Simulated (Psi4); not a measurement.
**BLYP/6-31G(d) (spherical functions) run of AlBH2OF2 (SMILES O[B](F)[AlH][F])**

Aim: the vertical singlet–triplet gap of AlBH2OF2 at BLYP/6-31G* (spherical functions), from 2 runs. 

The results are computed with Psi4 1.11.

## Step 1: Starting point

AlBH2OF2: 7 atoms, total charge 0, spin state singlet. As SMILES, `O[B](F)[AlH][F]`. The coordinates come from a PBE0-D4/def2-TZVP relaxation. This is one conformer, not always the lowest.

Bond lengths: O1–B2 1.351 Å, B2–F3 1.331 Å, B2–Al4 2.153 Å, Al4–F5 1.661 Å, O1–H6 0.961 Å, Al4–H7 1.580 Å. Angles: O1–B2–F3 115.5°, O1–B2–Al4 122.4°, F3–B2–Al4 122.1°, B2–Al4–F5 111.0°, B2–O1–H6 113.4°, B2–Al4–H7 132.2°, F5–Al4–H7 116.8°.

## Step 2: A single-point energy at BLYP/6-31G(d) (spherical functions)

File albf2h2o.xyz:

```xyz
7
AlBF2H2O
O      0.462300    -0.166500     1.769000
B      0.511800    -0.675600     0.519100
F      1.170800    -1.824800     0.394500
Al    -0.411500     0.301600    -1.162100
F     -1.152700     1.713100    -0.697800
H     -0.019900     0.662300     1.825000
H     -0.499600    -0.078200    -2.693300
```

File run.py:

```python
import psi4

psi4.set_memory(2200000000)
psi4.set_num_threads(1)
psi4.set_output_file('albf2h2o.out', False)

with open('albf2h2o.xyz') as f:
    atoms = ''.join(f.readlines()[2:])
mol = psi4.geometry('0 1\n' + atoms + 'symmetry c1')

options = {'basis': '6-31G*', 'reference': 'rks', 'puream': True, 'e_convergence': 1e-09, 'd_convergence': 1e-08, 'scf_type': 'pk', 'dft_radial_points': 99, 'dft_spherical_points': 590}
psi4.set_options(options)

energy_value, wavefunction = psi4.energy('blyp', return_wfn=True)
psi4.oeprop(wavefunction, 'DIPOLE', 'MAYER_INDICES', 'QUADRUPOLE', title='BLYP')
print(f'blyp energy: {energy_value:.10f} Eh')
```

Run with:

```
$ python run.py
```

albf2h2o.out (excerpt; [...] marks lines left out):

```text
[...]
  Running in c1 symmetry.
[...]
  Nuclear repulsion =  190.104529715395870
[...]
  Multiplicity = 1
[...]
  Nalpha       = 23
  Nbeta        = 23
[...]
    Number of basis functions: 78
[...]
   @RKS iter   1:  -543.20974374122875   -4.28212e-01   1.08715e-02 ADIIS/DIIS
[...]
   @RKS iter  13:  -543.47983061985906   -2.27374e-13   9.55513e-10 DIIS
[...]
    Orbital Energies [Eh]
    ---------------------
    Doubly Occupied:
       1A    -55.451845     2A    -24.294890     3A    -24.260353
       4A    -18.823146     5A     -6.591859     6A     -3.941590
       7A     -2.557004     8A     -2.550448     9A     -2.547139
      10A     -1.086152    11A     -1.022300    12A     -0.945540
      13A     -0.521735    14A     -0.444448    15A     -0.403078
      16A     -0.383327    17A     -0.371315    18A     -0.344900
      19A     -0.331055    20A     -0.328807    21A     -0.304897
      22A     -0.302943    23A     -0.225995
[...]
  @RKS Final Energy:  -543.47983061985906
   => Energetics <=
    Nuclear Repulsion Energy =            190.1045297153958700
    One-Electron Energy =               -1133.0447729672141577
    Two-Electron Energy =                 452.5487955495354981
    DFT Exchange-Correlation Energy =     -53.0883829175762116
    Empirical Dispersion Energy =           0.0000000000000000
    VV10 Nonlocal Energy =                  0.0000000000000000
    Total Energy =                       -543.4798306198590581
[...]
 Multipole Moments:
 ------------------------------------------------------------------------------------
     Multipole            Electronic (a.u.)      Nuclear  (a.u.)        Total (a.u.)
 ------------------------------------------------------------------------------------
 L = 1.  Multiply by 2.5417464519 to convert [e a0] to [Debye]
 Dipole X            :          0.4491999           -0.5732381           -0.1240382
 Dipole Y            :         -0.7193017            0.9464908            0.2271891
 Dipole Z            :          0.0803161           -0.0166682            0.0636479
 Magnitude           :                                                    0.2665547
 L = 2.  Multiply by 1.3450342976 to convert [e a0^2] to [Debye ang]
 Quadrupole XX       :       -131.0223058          106.2805476          -24.7417581
 Quadrupole XY       :        149.6717232         -146.1331746            3.5385485
[...]
```

The script printed:

```text
blyp energy: -543.4798306199 Eh
```

It took 9.6 s on 1 thread of Intel Xeon 6975P-C (Granite Rapids), shared host; peak memory 0.97 GiB.

## Step 3: The triplet

File job.dat:

```
memory 2200 mb

molecule geom {
  0 3
  O
  B 1 1.350512
  F 2 1.330589 1 115.49284
  Al 2 2.152635 3 122.09777 1 -179.99289
  F 4 1.660507 2 111.03628 3 -179.84343
  H 1 0.960501 2 113.4307 3 -179.99672
  H 4 1.580058 5 116.76961 6 179.90713
  symmetry c1
  no_reorient
  no_com
}

set basis 6-31G*
set reference uks
set puream true
set e_convergence 1e-09
set d_convergence 1e-08
set scf_type pk
set dft_radial_points 99
set dft_spherical_points 590
set maxiter 100

energy_value = energy('blyp')
```

Run with:

```
$ psi4 -n 1 job.dat job.out
```

job.out (excerpt; [...] marks lines left out):

```text
[...]
  Running in c1 symmetry.
[...]
  Nuclear repulsion =  190.104527916309877
[...]
  Multiplicity = 3
[...]
  Nalpha       = 24
  Nbeta        = 22
[...]
    Number of basis functions: 78
[...]
   @UKS iter   1:  -543.10035759519678   -3.18826e-01   1.04892e-02 DIIS/ADIIS
[...]
   @UKS iter  15:  -543.35249867263462   -1.25056e-12   1.27201e-09 DIIS
[...]
   @S^2 Observed:                2.001880005E+00
[...]
    Orbital Energies [Eh]
    ---------------------
    Alpha Occupied:
       1A    -55.463050     2A    -24.329593     3A    -24.267899
       4A    -18.855389     5A     -6.637784     6A     -3.952988
       7A     -2.564419     8A     -2.563818     9A     -2.561168
      10A     -1.118941    11A     -1.029959    12A     -0.977044
      13A     -0.549720    14A     -0.481274    15A     -0.437521
      16A     -0.411631    17A     -0.390247    18A     -0.377785
      19A     -0.346178    20A     -0.335453    21A     -0.330103
      22A     -0.329227    23A     -0.277933    24A     -0.116364
    Alpha Virtual:
      25A     -0.028406    26A     -0.011654    27A     -0.007095
[...]
  @UKS Final Energy:  -543.35249867263462
   => Energetics <=
    Nuclear Repulsion Energy =            190.1045279163098769
    One-Electron Energy =               -1132.0685915060712432
    Two-Electron Energy =                 451.6255493942673525
    DFT Exchange-Correlation Energy =     -53.0139844771405606
    Empirical Dispersion Energy =           0.0000000000000000
    VV10 Nonlocal Energy =                  0.0000000000000000
    Total Energy =                       -543.3524986726346242
[...]
 Multipole Moments:
 ------------------------------------------------------------------------------------
     Multipole            Electronic (a.u.)      Nuclear  (a.u.)        Total (a.u.)
 ------------------------------------------------------------------------------------
 L = 1.  Multiply by 2.5417464519 to convert [e a0] to [Debye]
 Dipole X            :         -0.0041633            0.0053096            0.0011463
 Dipole Y            :         -1.1343712            1.0456465           -0.0887247
 Dipole Z            :          0.0983792           -0.3623810           -0.2640018
 Magnitude           :                                                    0.2785145
[...]
```

Wall time 17 s (1 thread of Intel Xeon 6975P-C (Granite Rapids), shared host); peak memory 0.98 GiB.

## Step 4: Outcome

At BLYP/6-31G* (spherical functions):

| quantity | value |
| --- | --- |
| singlet: total energy | -543.47983 Eh |
| singlet: dipole moment | 0.68 D |
| singlet: HOMO energy | -6.15 eV |
| singlet: LUMO energy | -2.42 eV |
| singlet: HOMO–LUMO gap | 3.73 eV |
| triplet: total energy | -543.35250 Eh |
| triplet: dipole moment | 0.71 D |
| triplet: HOMO energy (highest over α and β) | -3.17 eV |
| triplet: ⟨S²⟩ | 2.002 |
| vertical energy of the triplet above the singlet | 3.465 eV |

**Reading.** At this shape the triplet lies 3.46 eV (80 kcal/mol) above the singlet.
